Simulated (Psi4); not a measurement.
# InHClF (SMILES [F][InH][Cl]): wB97X-D/def2-SVP (core potential, sweep point 1)

What is the vertical ionisation energy of InHClF at wB97X-D/def2-SVP (core potential, sweep point 1)? Input form: a Python script.

The results are computed with Psi4 1.11.

**1. The system as given**

InHClF: 4 atoms, total charge 0, spin state singlet. As SMILES, `[F][InH][Cl]`. The shape is that of a PBE0-D4/def2-TZVP optimisation.

Bond lengths: F1–In2 1.939 Å, In2–Cl3 2.305 Å, In2–H4 1.688 Å. Angles: F1–In2–Cl3 109.3°, F1–In2–H4 121.8°, Cl3–In2–H4 128.9°.

**2. The energy at wB97X-D/def2-SVP (core potential, sweep point 1)**

run.py

```python
import psi4

psi4.set_memory('1600 MB')
psi4.set_num_threads(1)
psi4.set_output_file('output.dat', False)

geom = psi4.geometry("""
F     -1.569200    -0.190500     0.987800
In    -0.021100     0.130300    -0.135600
Cl     1.671100    -1.313100     0.468200
H     -0.025300     1.312800    -1.340700
symmetry c1
""")

psi4.set_options({
    'puream': True,
    'scf_type': 'pk',
    'dft_radial_points': 99,
    'dft_spherical_points': 590,
})

e_tot = psi4.energy('wb97x-d/def2-SVP')
print(f'wb97x-d/def2-SVP energy: {e_tot:.10f} Eh')
for k, v in sorted(psi4.core.scalar_variables().items()):
    print(f'{k:45s} {v:18.10f}')
```

Run with:

```console
$ python run.py
```

output.dat:

```text
[...]
    !!!  WARNING: ECP capability is in beta. Please check occupations closely.  !!!
[...]
  Running in c1 symmetry.
[...]
  Nuclear repulsion =  167.456036724742745
[...]
  Multiplicity = 1
[...]
  Nalpha       = 24
  Nbeta        = 24
[...]
    Number of basis functions: 63
[...]
   @RKS iter   1:  -750.52398644498351   -1.33702e+00   8.64302e-03 ADIIS/DIIS
[...]
   @RKS iter   8:  -750.64341441745341   -3.57786e-08   6.79034e-07 DIIS
[...]
    Orbital Energies [Eh]
    ---------------------
    Doubly Occupied:
       1A   -101.665078     2A    -24.749335     3A     -9.571883
       4A     -7.323195     5A     -7.317707     6A     -7.316945
       7A     -4.831244     8A     -3.236380     9A     -3.226917
      10A     -3.224298    11A     -1.183316    12A     -0.936689
      13A     -0.907154    14A     -0.906514    15A     -0.903921
      16A     -0.897850    17A     -0.863710    18A     -0.547944
      19A     -0.464040    20A     -0.455757    21A     -0.451275
      22A     -0.418809    23A     -0.404775    24A     -0.395833
[...]
  @RKS Final Energy:  -750.64341441745341
   => Energetics <=
    Nuclear Repulsion Energy =            167.4560367247427450
    One-Electron Energy =               -1444.7327468137127653
    Two-Electron Energy =                 566.5135268026168660
    DFT Exchange-Correlation Energy =     -39.8796397028297562
    Empirical Dispersion Energy =          -0.0005914282704622
    VV10 Nonlocal Energy =                  0.0000000000000000
    Total Energy =                       -750.6434144174534140
[...]
 Multipole Moments:
 ------------------------------------------------------------------------------------
     Multipole            Electronic (a.u.)      Nuclear  (a.u.)        Total (a.u.)
 ------------------------------------------------------------------------------------
 L = 1.  Multiply by 2.5417464519 to convert [e a0] to [Debye]
 Dipole X            :        -11.9154109           12.1355868            0.2201759
 Dipole Y            :         20.7790537          -20.0226066            0.7564472
 Dipole Z            :        -15.0904005           14.2048263           -0.8855743
 Magnitude           :                                                    1.1852981
[...]
```

Standard output:

```text
wb97x-d/def2-SVP energy: -750.6434144175 Eh
CURRENT ENERGY                                   -750.6434144175
CURRENT REFERENCE ENERGY                         -750.6434144175
DD SOLVATION ENERGY                                 0.0000000000
DFT FUNCTIONAL TOTAL ENERGY                      -750.6428229892
DFT TOTAL ENERGY                                 -750.6434144175
DFT VV10 ENERGY                                     0.0000000000
DFT XC ENERGY                                     -39.8796397028
DISPERSION CORRECTION ENERGY                       -0.0005914283
GRID ELECTRONS ALPHA                               24.0000027379
GRID ELECTRONS BETA                                24.0000027379
GRID ELECTRONS TOTAL                               48.0000054758
NUCLEAR REPULSION ENERGY                          167.4560367247
ONE-ELECTRON ENERGY                             -1444.7327468137
PCM POLARIZATION ENERGY                             0.0000000000
PE ENERGY                                           0.0000000000
SCF ITERATION ENERGY                             -750.6434144175
SCF ITERATIONS                                      8.0000000000
SCF TOTAL ENERGY                                 -750.6434144175
TWO-ELECTRON ENERGY                               566.5135268026
WB97X-D DISPERSION CORRECTION ENERGY               -0.0005914283
XC GRID RADIAL POINTS                              99.0000000000
XC GRID SPHERICAL POINTS                          590.0000000000
XC GRID TOTAL POINTS                           222615.0000000000
```

Run time: 6.3 s. Hardware: 1 thread of Intel Xeon Platinum 8375C at 2.90GHz (Ice Lake), shared host; peak memory 0.57 GiB.

**3. The doublet cation at the same level**

run.py

```python
import psi4

psi4.set_memory('1600 MB')
psi4.set_num_threads(1)
psi4.core.set_output_file('output.dat', False)

geom = psi4.geometry("""
1 2
F     -1.569200    -0.190500     0.987800
In    -0.021100     0.130300    -0.135600
Cl     1.671100    -1.313100     0.468200
H     -0.025300     1.312800    -1.340700
symmetry c1
""")

psi4.set_options({
    'basis': 'def2-SVP',
    'reference': 'uks',
    'puream': True,
    'scf_type': 'pk',
    'dft_radial_points': 99,
    'dft_spherical_points': 590,
    'maxiter': 150,
})

e, wfn = psi4.energy('wb97x-d', molecule=geom, return_wfn=True)
print(f'total energy {e:.8f} hartree = {e * 27.211386:.5f} eV')
for k, v in sorted(psi4.core.scalar_variables().items()):
    print(f'{k:45s} {v:18.10f}')
```

Run with:

```console
$ python run.py
```

output.dat:

```text
[...]
    !!!  WARNING: ECP capability is in beta. Please check occupations closely.  !!!
[...]
  Running in c1 symmetry.
[...]
  Nuclear repulsion =  167.456036724742745
[...]
  Multiplicity = 2
[...]
  Nalpha       = 24
  Nbeta        = 23
[...]
    Number of basis functions: 63
[...]
   @UKS iter   1:  -750.09425896301173   -9.07292e-01   8.06082e-03 DIIS/ADIIS
[...]
   @UKS iter  15:  -750.21602415065024   -6.92780e-08   9.63989e-07 DIIS
[...]
   @S^2 Observed:                7.578250670E-01
[...]
    Orbital Energies [Eh]
    ---------------------
    Alpha Occupied:
       1A   -102.010526     2A    -24.977287     3A     -9.915832
       4A     -7.675256     5A     -7.661627     6A     -7.656876
       7A     -5.075583     8A     -3.477337     9A     -3.474001
      10A     -3.468516    11A     -1.406330    12A     -1.242731
      13A     -1.152495    14A     -1.149341    15A     -1.143970
      16A     -1.142298    17A     -1.132442    18A     -0.801312
      19A     -0.748996    20A     -0.716206    21A     -0.709173
      22A     -0.677114    23A     -0.664006    24A     -0.655432
    Alpha Virtual:
      25A     -0.230402    26A     -0.206403    27A     -0.122434
[...]
  @UKS Final Energy:  -750.21602415065024
   => Energetics <=
    Nuclear Repulsion Energy =            167.4560367247427450
    One-Electron Energy =               -1431.8643709300858973
    Two-Electron Energy =                 553.8605870481278544
    DFT Exchange-Correlation Energy =     -39.6676855651644402
    Empirical Dispersion Energy =          -0.0005914282704622
    VV10 Nonlocal Energy =                  0.0000000000000000
    Total Energy =                       -750.2160241506502416
[...]
 Multipole Moments:
 ------------------------------------------------------------------------------------
     Multipole            Electronic (a.u.)      Nuclear  (a.u.)        Total (a.u.)
 ------------------------------------------------------------------------------------
 L = 1.  Multiply by 2.5417464519 to convert [e a0] to [Debye]
 Dipole X            :        -10.7697702           12.1355868            1.3658167
 Dipole Y            :         20.1388440          -20.0226066            0.1162374
 Dipole Z            :        -15.0258827           14.2048263           -0.8210565
 Magnitude           :                                                    1.5978423
[...]
```

On the terminal:

```text
total energy -750.21602415 hartree = -20414.41782 eV
CURRENT ENERGY                                   -750.2160241507
CURRENT REFERENCE ENERGY                         -750.2160241507
DD SOLVATION ENERGY                                 0.0000000000
DFT FUNCTIONAL TOTAL ENERGY                      -750.2154327224
DFT TOTAL ENERGY                                 -750.2160241507
DFT VV10 ENERGY                                     0.0000000000
DFT XC ENERGY                                     -39.6676855652
DISPERSION CORRECTION ENERGY                       -0.0005914283
GRID ELECTRONS ALPHA                               24.0000027771
GRID ELECTRONS BETA                                23.0000028285
GRID ELECTRONS TOTAL                               47.0000056056
NUCLEAR REPULSION ENERGY                          167.4560367247
ONE-ELECTRON ENERGY                             -1431.8643709301
PCM POLARIZATION ENERGY                             0.0000000000
PE ENERGY                                           0.0000000000
SCF ITERATION ENERGY                             -750.2160241507
SCF ITERATIONS                                     15.0000000000
SCF TOTAL ENERGY                                 -750.2160241507
TWO-ELECTRON ENERGY                               553.8605870481
WB97X-D DISPERSION CORRECTION ENERGY               -0.0005914283
XC GRID RADIAL POINTS                              99.0000000000
XC GRID SPHERICAL POINTS                          590.0000000000
XC GRID TOTAL POINTS                           222615.0000000000
```

Wall time 12 s (1 thread of Intel Xeon Platinum 8375C at 2.90GHz (Ice Lake), shared host); peak memory 0.57 GiB.

**4. What came out**

At wB97X-D/def2-SVP (core potential, sweep point 1):

| quantity | value |
| --- | --- |
| singlet InHClF: total energy | -750.64341 Eh |
| singlet InHClF: dipole moment | 3.01 D |
| singlet InHClF: HOMO energy | -10.77 eV |
| singlet InHClF: LUMO energy | -0.07 eV |
| singlet InHClF: HOMO–LUMO gap | 10.70 eV |
| singlet InHClF: dispersion energy | -1.55 kJ/mol |
| doublet cation: total energy | -750.21602 Eh |
| doublet cation: HOMO energy (highest over α and β) | -17.36 eV |
| doublet cation: LUMO energy (lowest over α and β) | -12.42 eV |
| doublet cation: dispersion energy | -1.55 kJ/mol |
| doublet cation: ⟨S²⟩ | 0.758 |
| vertical ionisation energy (to the doublet cation) | 11.630 eV |

In words: Removing an electron at fixed nuclei costs 11.63 eV (268 kcal/mol). The negative HOMO energy of the first species, 10.77 eV, lies 0.86 eV below that difference.
